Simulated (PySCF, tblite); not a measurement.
# C₅H₁₀BrFSi: geometry, infrared bands and NMR shifts

Wanted: the infrared bands and NMR shifts of C₅H₁₀BrFSi (`CC/C(=C\Br)[SiH2]CF`), by calculation.

Programs: tblite 0.8.0 and PySCF 2.14.0, with density-fitted response routines of our own. Each step states its level of theory. These are calculated values for one molecule in the gas phase, unless marked as measured. Atoms are numbered from 0 throughout.

## Step 1: The molecule as given

18 atoms, charge 0, multiplicity 1; geometry from: force field or distance geometry start.

Bonds of the start (Å): C0–C1 1.53, C1–C2 1.53, C2–C3 1.35, C3–Br4 1.86, C2–Si5 1.88, Si5–C6 1.85, C6–F7 1.37, C0–H8 1.10, C0–H9 1.09, C0–H10 1.10, C1–H11 1.09, C1–H12 1.08, C3–H13 1.09, Si5–H14 1.49, Si5–H15 1.48, C6–H16 1.09, C6–H17 1.10.

## Step 2: Optimising the geometry with GFN2-xTB

What the job is given:

```
{"job": {"kind": "relax", "xc": "GFN2-xTB", "basis": "xTB"}, "charge": 0, "multiplicity": 1}
C     -1.961000    -0.891400     0.713700
C     -1.605400    -0.075700    -0.533800
C     -0.260500     0.626800    -0.377900
C     -0.113900     1.906000     0.033300
Br    -1.456800     3.055100     0.602700
Si     1.241200    -0.371100    -0.901700
C      2.500000    -0.489500     0.450200
F      2.947100     0.760000     0.786800
H     -2.020200    -0.254700     1.604700
H     -1.245600    -1.683800     0.913400
H     -2.951400    -1.361200     0.575200
H     -2.406200     0.637100    -0.721900
H     -1.602100    -0.738000    -1.391500
H      0.865300     2.374600     0.112400
H      1.821700     0.267800    -2.112700
H      0.787700    -1.730600    -1.274400
H      3.370900    -1.076000     0.151500
H      2.080200    -0.949100     1.358300
```

The run is started by

```
$ OMP_NUM_THREADS=1 python probes_run.py task.json out
```

The driver reads the jobs from task.json and runs them one after another.

Standard output:

```text
step      E/eV     max force
  0    -715.90400    1.896
  1    -715.99434    0.896
  2    -716.01717    0.467
  3    -716.02906    0.242
  4    -716.03955    0.189
  5    -716.04510    0.188
  6    -716.04963    0.162
  7    -716.05193    0.171
  8    -716.05423    0.163
  9    -716.05719    0.151
 10    -716.06061    0.182
 11    -716.06358    0.146
 12    -716.06579    0.104
 13    -716.06745    0.082
 14    -716.06872    0.075
 15    -716.06964    0.063
 16    -716.07027    0.053
 17    -716.07075    0.068
 18    -716.07118    0.072
 19    -716.07156    0.056
 20    -716.07188    0.041
 21    -716.07214    0.048
 22    -716.07239    0.044
 23    -716.07264    0.053
 24    -716.07291    0.048
 25    -716.07316    0.035
 26    -716.07338    0.038
 27    -716.07360    0.034
 28    -716.07382    0.037
 29    -716.07405    0.038
 30    -716.07429    0.035
 31    -716.07452    0.038
 32    -716.07476    0.043
 33    -716.07497    0.038
 34    -716.07514    0.035
 35    -716.07530    0.034
 36    -716.07546    0.034
 37    -716.07561    0.035
 38    -716.07575    0.031
 39    -716.07587    0.030
 40    -716.07600    0.025
 41    -716.07614    0.027
 42    -716.07627    0.028
 43    -716.07637    0.027
 44    -716.07647    0.026
 45    -716.07658    0.028
 46    -716.07668    0.027
 47    -716.07675    0.019
 48    -716.07681    0.017
 49    -716.07687    0.019
 50    -716.07694    0.024
 51    -716.07702    0.021
 52    -716.07708    0.021
 53    -716.07715    0.020
 54    -716.07720    0.017
 55    -716.07725    0.019
 56    -716.07730    0.018
 57    -716.07736    0.019
 58    -716.07742    0.022
 59    -716.07749    0.021
 60    -716.07757    0.020
 61    -716.07766    0.026
 62    -716.07779    0.029
 63    -716.07795    0.031
 64    -716.07813    0.033
 65    -716.07833    0.033
 66    -716.07859    0.046
 67    -716.07889    0.048
 68    -716.07914    0.034
 69    -716.07927    0.024
 70    -716.07935    0.023
 71    -716.07945    0.027
 72    -716.07960    0.035
 73    -716.07976    0.028
 74    -716.07990    0.026
 75    -716.08001    0.026
 76    -716.08013    0.030
 77    -716.08029    0.037
 78    -716.08045    0.029
 79    -716.08058    0.039
 80    -716.08070    0.035
 81    -716.08085    0.027
 82    -716.08107    0.029
 83    -716.08117    0.018
 84    -716.08123    0.013
 85    -716.08126    0.016
 86    -716.08130    0.016
 87    -716.08134    0.011
 88    -716.08137    0.012
 89    -716.08140    0.014
 90    -716.08145    0.016
 91    -716.08152    0.021
 92    -716.08159    0.018
 93    -716.08163    0.016
 94    -716.08167    0.016
 95    -716.08172    0.017
 96    -716.08179    0.018
 97    -716.08188    0.019
 98    -716.08196    0.021
 99    -716.08203    0.022
100    -716.08210    0.022
101    -716.08220    0.025
102    -716.08231    0.020
103    -716.08240    0.024
104    -716.08246    0.018
105    -716.08252    0.017
106    -716.08258    0.019
107    -716.08265    0.020
108    -716.08273    0.023
109    -716.08281    0.021
110    -716.08294    0.028
111    -716.08310    0.032
112    -716.08324    0.028
113    -716.08337    0.025
114    -716.08349    0.027
115    -716.08371    0.036
116    -716.08410    0.060
117    -716.08465    0.071
118    -716.08512    0.065
119    -716.08550    0.046
120    -716.08583    0.067
121    -716.08636    0.059
122    -716.08737    0.048
123    -716.08812    0.120
124    -716.08856    0.058
125    -716.08893    0.066
126    -716.08938    0.050
127    -716.08986    0.039
128    -716.09022    0.035
129    -716.09041    0.022
130    -716.09054    0.029
131    -716.09064    0.028
132    -716.09075    0.026
133    -716.09087    0.026
134    -716.09097    0.020
135    -716.09109    0.018
136    -716.09114    0.020
137    -716.09123    0.027
138    -716.09131    0.028
139    -716.09144    0.028
140    -716.09160    0.026
141    -716.09180    0.029
142    -716.09202    0.031
143    -716.09223    0.033
144    -716.09244    0.030
145    -716.09264    0.029
146    -716.09280    0.023
147    -716.09293    0.026
148    -716.09304    0.027
149    -716.09315    0.020
150    -716.09325    0.019
151    -716.09333    0.019
152    -716.09339    0.016
153    -716.09344    0.022
154    -716.09349    0.024
155    -716.09353    0.020
156    -716.09357    0.014
157    -716.09360    0.010
```

Relaxation path: (not every step is listed)

| step | energy from step 0 (eV) | largest force (eV/Å) |
| --- | --- | --- |
| 0 | 0.0000 | 1.8963 |
| 1 | -0.0903 | 0.8958 |
| 2 | -0.1132 | 0.4666 |
| 3 | -0.1251 | 0.2421 |
| 4 | -0.1355 | 0.1887 |
| 5 | -0.1411 | 0.1877 |
| 6 | -0.1456 | 0.1622 |
| 7 | -0.1479 | 0.1710 |
| 8 | -0.1502 | 0.1631 |
| 22 | -0.1684 | 0.0441 |
| 36 | -0.1715 | 0.0343 |
| 50 | -0.1729 | 0.0243 |
| 64 | -0.1741 | 0.0333 |
| 78 | -0.1765 | 0.0287 |
| 92 | -0.1776 | 0.0184 |
| 106 | -0.1786 | 0.0188 |
| 120 | -0.1818 | 0.0670 |
| 134 | -0.1870 | 0.0205 |
| 148 | -0.1890 | 0.0269 |
| 152 | -0.1894 | 0.0163 |
| 153 | -0.1894 | 0.0219 |
| 154 | -0.1895 | 0.0240 |
| 155 | -0.1895 | 0.0195 |
| 156 | -0.1896 | 0.0136 |
| 157 | -0.1896 | 0.0100 |

Close pairs (by a distance rule), those that changed most:

| bond | before (Å) | after (Å) | change (Å) |
| --- | --- | --- | --- |
| Si5–C6 | 1.851 | 1.917 | +0.066 |
| C3–Br4 | 1.857 | 1.903 | +0.046 |
| C2–C3 | 1.352 | 1.326 | -0.025 |
| C1–C2 | 1.525 | 1.502 | -0.024 |
| Si5–H14 | 1.487 | 1.465 | -0.022 |
| C0–H10 | 1.105 | 1.087 | -0.018 |
| Si5–H15 | 1.481 | 1.467 | -0.013 |
| C2–Si5 | 1.878 | 1.890 | +0.013 |

The final coordinates are the input of the step that follows.

## Step 3: Vibrational analysis with GFN2-xTB

What the job is given:

```
{"job": {"kind": "ir", "xc": "GFN2-xTB", "basis": "xTB"}, "charge": 0, "multiplicity": 1}
C     -2.209102    -0.856182     0.489274
C     -1.629816     0.014609    -0.625144
C     -0.257410     0.499891    -0.256004
C     -0.054405     1.626936     0.412867
Br    -1.442141     2.802547     0.972616
Si     1.197301    -0.590414    -0.773474
C      2.733924    -0.200611     0.304569
F      3.152630     1.099916     0.099587
H     -2.303316    -0.281025     1.407535
H     -1.563734    -1.710681     0.681215
H     -3.194345    -1.219329     0.207427
H     -2.295626     0.864109    -0.794597
H     -1.574830    -0.566563    -1.547696
H      0.914923     1.995830     0.702109
H      1.519802    -0.337356    -2.179954
H      0.873931    -2.002385    -0.539263
H      3.583136    -0.838115     0.051179
H      2.540316    -0.294856     1.376096
```

Standard output:

```text
mode    cm-1     km/mol
  1      26.9      1.93
  2      62.1      0.47
  3      66.1      3.99
  4      96.8      0.94
  5     136.6      0.87
  6     180.2      2.71
  7     192.9      0.11
  8     235.2      0.38
  9     246.6      4.08
 10     296.2     11.54
 11     338.8      4.32
 12     451.4     39.57
 13     539.0     44.15
 14     601.9     14.96
 15     646.2     61.10
 16     670.7     40.15
 17     691.3     30.95
 18     726.1     41.48
 19     756.6    188.88
 20     783.8    197.66
 21     788.7    143.82
 22     837.7      4.31
 23     975.4     32.46
 24    1030.0     40.93
 25    1075.5      8.21
 26    1085.6      7.41
 27    1146.7     11.06
 28    1206.4     22.67
 29    1242.5     10.42
 30    1265.8     63.22
 31    1279.1      1.50
 32    1315.8      9.43
 33    1409.0      8.35
 34    1447.3      3.09
 35    1486.5      5.88
 36    1496.6      2.28
 37    1499.2      1.74
 38    1624.7    163.67
 39    2239.1    301.14
 40    2259.7    229.79
 41    2954.5     38.15
 42    2967.7     35.73
 43    2970.5     26.14
 44    2979.4     24.07
 45    3032.3     37.26
 46    3038.5     36.05
 47    3041.8     17.13
 48    3101.8      7.11
```

Which atoms move in the most intense modes:

| cm⁻¹ | km/mol | atoms |
| --- | --- | --- |
| 646 | 61.1 | C3 22 %, C6 19 %, H16 14 %, H14 13 % |
| 757 | 188.9 | H15 42 %, H14 31 %, Si5 16 % |
| 784 | 197.7 | H13 30 %, H16 12 % |
| 789 | 143.8 | H13 49 %, C3 11 % |
| 1266 | 63.2 | H13 62 %, H11 17 %, C2 15 % |
| 1625 | 163.7 | C2 57 %, C3 40 % |
| 2239 | 301.1 | H15 96 % |
| 2260 | 229.8 | H14 96 % |

## Step 4: NMR shieldings: PBE0/pcSseg-1

Same as in step 3 but for these lines:

```diff
@@ -1,2 +1,2 @@
-{"job": {"kind": "ir", "xc": "GFN2-xTB", "basis": "xTB"}, "charge": 0, "multiplicity": 1}
+{"job": {"kind": "nmr", "xc": "PBE0", "basis": "pcSseg-1"}, "charge": 0, "multiplicity": 1}
 C     -2.209102    -0.856182     0.489274
```

Method: GIAO PBE0/pcSseg-1 NMR shielding, non-relativistic, gas phase.

Standard output:

```text
coarse grid: 69664 points
cycle   1  E = -3158.8746931790  dE = -5.218e-01  |g| = 8.578e-01  |ddm| = 3.872e+00
cycle   2  E = -3158.8367061336  dE =  3.799e-02  |g| = 8.012e-01  |ddm| = 9.598e-01
cycle   3  E = -3158.9276968877  dE = -9.099e-02  |g| = 2.438e-01  |ddm| = 7.322e-01
cycle   4  E = -3158.9384892456  dE = -1.079e-02  |g| = 7.083e-02  |ddm| = 2.291e-01
cycle   5  E = -3158.9395630583  dE = -1.074e-03  |g| = 2.225e-02  |ddm| = 7.252e-02
cycle   6  E = -3158.9396639060  dE = -1.008e-04  |g| = 4.396e-03  |ddm| = 1.800e-02
cycle   7  E = -3158.9396678940  dE = -3.988e-06  |g| = 1.125e-03  |ddm| = 4.393e-03
final grid: 146368 points
cycle   8  E = -3158.9396646340  dE =  7.261e-08  |g| = 1.353e-03  |ddm| = 2.941e-03
cycle   9  E = -3158.9396643041  dE =  3.300e-07  |g| = 1.783e-03  |ddm| = 2.548e-03
cycle  10  E = -3158.9396650616  dE = -7.575e-07  |g| = 2.354e-04  |ddm| = 1.537e-03
cycle  11  E = -3158.9396650747  dE = -1.308e-08  |g| = 2.876e-05  |ddm| = 1.998e-04
cycle  12  E = -3158.9396650748  dE = -1.760e-10  |g| = 1.006e-05  |ddm| = 3.580e-05
converged SCF energy = -3158.9396650748

GIAO shielding tensors (ppm)
atom      isotropic    diamagn.    paramagn.     s11        s22        s33       span
  0 C      172.546     246.970     -74.424    156.899    174.236    186.502     29.603
  1 C      156.091     245.889     -89.798    142.947    156.462    168.864     25.917
  2 C       36.662     262.581    -225.919    -69.670     18.127    161.528    231.197
  3 C       47.080     251.436    -204.356    -51.346     78.228    114.358    165.704
  4 Br    2113.217    3123.446   -1010.230   1425.820   2171.494   2742.336   1316.516
  5 Si     404.298     881.634    -477.335    363.388    407.231    442.277     78.888
  6 C      107.734     248.928    -141.194     58.883     85.254    179.066    120.183
  7 F      475.047     474.200       0.846    413.200    489.561    522.378    109.179
  8 H       30.522      29.924       0.598     24.959     31.717     34.888      9.929
  9 H       30.797      30.553       0.244     26.115     29.905     36.373     10.258
 10 H       30.635      27.908       2.727     26.293     27.011     38.600     12.307
 11 H       28.667      30.623      -1.956     23.900     29.768     32.333      8.433
 12 H       29.750      30.777      -1.027     25.243     28.520     35.488     10.245
 13 H       24.873      31.564      -6.692     17.428     25.180     32.010     14.581
 14 H       27.072      29.182      -2.110     23.694     25.115     32.406      8.712
 15 H       27.471      30.249      -2.778     23.524     27.101     31.789      8.266
 16 H       26.591      27.670      -1.079     21.976     26.550     31.246      9.271
 17 H       26.582      30.680      -4.098     22.813     26.455     30.477      7.664
```

Run time: 86 s. Hardware: 1 thread of Arm Neoverse N1, shared host; peak memory 0.96 GiB.

Shifts follow as δ = σ(reference) − σ, with reference shieldings (ppm) from runs at the same level and on the same kind of geometry: 1H TMS 31.72, 13C TMS 186.9, 29Si TMS 349.2, 19F CFCl3 170.9, 79Br HBr 2622. The references are single molecules in the gas phase, so shifts against H2O, NH3, PH3, H3PO4 or CFCl3 are not on the usual liquid scales and can be off by tens of ppm. Atoms listed in one row are averaged.

| atoms | environment | σ (ppm) | δ (ppm) | δ scaled to CDCl3 |
| --- | --- | --- | --- | --- |
| C2 | fully substituted alkene carbon | 36.7 | 150.3 | 144.7 |
| C3 | alkene CH | 47.1 | 139.8 | 119.7 |
| C6 | sp3 CH2 bonded to F and Si | 107.7 | 79.2 | 75.4 |
| C1 | allylic sp3 CH2 | 156.1 | 30.8 | 28.2 |
| C0 | methyl carbon | 172.5 | 14.4 | 12.1 |
| H13 | hydrogen on an alkene CH | 24.87 | 6.84 | 6.56 |
| H16, H17 | hydrogen on an sp3 CH2 bonded to F and Si | 26.59 | 5.13 | 4.94 |
| H14, H15 | hydrogen on a silicon bonded to 2 C | 27.27 | 4.45 | – |
| H11, H12 | hydrogen on an allylic sp3 CH2 | 29.21 | 2.51 | 2.47 |
| H8, H9, H10 | hydrogen on a methyl carbon | 30.65 | 1.07 | 1.11 |
| Br4 | bromine bonded to C | 2113 | 509 | – |
| Si5 | silicon bonded to 2 C, 2 H | 404.3 | -55.1 | – |
| F7 | fluorine on an sp3 carbon | 475.0 | -304.1 | – |

The scaled column applies a straight-line fit of computed shieldings to shifts measured in CDCl3, with any fitted terms for Cl, Br or S neighbours, and one for carbons that bear F (root-mean-square error 0.16 ppm for H, 1.9 ppm for C).

The run also stored atomic charges by several schemes (e):

| atoms | Mulliken | IAO | Hirshfeld | ESP fit |
| --- | --- | --- | --- | --- |
| C0 | -0.27 | -0.41 | -0.12 | -0.18 |
| C1 | -0.18 | -0.25 | -0.07 | 0.04 |
| C2 | -0.49 | -0.26 | -0.09 | -0.04 |
| C3 | -0.03 | -0.21 | -0.05 | -0.38 |
| Br4 | -0.13 | -0.01 | -0.01 | -0.02 |
| Si5 | 0.70 | 0.75 | 0.34 | 0.41 |
| C6 | -0.16 | -0.24 | -0.06 | -0.05 |
| F7 | -0.34 | -0.33 | -0.12 | -0.23 |

Mayer bond orders: C0–C1 1.03, C1–C2 1.04, C2–C3 1.86, C3–Br4 1.03, C2–Si5 0.85, Si5–C6 0.91, C6–F7 0.83.

## Step 5: Results

| quantity | value |
| --- | --- |
| strongest single infrared mode (GFN2-xTB) | 2239 cm⁻¹, 301 km/mol |
| zero-point energy (GFN2-xTB) | 83.7 kcal/mol |
| 13C shifts against TMS (PBE0/pcSseg-1) | 150.3, 139.8, 79.2, 30.8, 14.4 ppm |
| 1H shifts against TMS (PBE0/pcSseg-1, means over atoms taken as alike) | 6.84, 5.13, 4.45, 2.51, 1.07 ppm |
| 79Br shifts against HBr (PBE0/pcSseg-1) | 509 ppm |
| 29Si shifts against TMS (PBE0/pcSseg-1) | -55.1 ppm |
| 19F shifts against CFCl3 (PBE0/pcSseg-1) | -304.1 ppm |

In words: Over 157 steps the energy fell by 0.190 eV; of the close pairs, Si5–C6 changed most, 1.851 to 1.917 Å. All 48 modes are real, so the xTB geometry is a minimum. The strongest single mode, at 2239 cm⁻¹, moves mainly H15. Unscaled tight-binding wavenumbers are off by several per cent, some by more. Its intensities can rank the bands wrongly. C3 stands next to heavy halogen, whose spin-orbit shielding this run leaves out, so the computed shift lies too far downfield, most of all for carbon beside Br or I. H13 (hydrogen on an alkene CH) lies farthest downfield among hydrogen, at 6.84 ppm; olefinic region. At PBE0/pcSseg-1: Shielding is most anisotropic at Br4 (span 1317 ppm, paramagnetic term -1010 ppm). Spin-orbit coupling is left out, which matters for shieldings and couplings at and beside the heavy atoms.
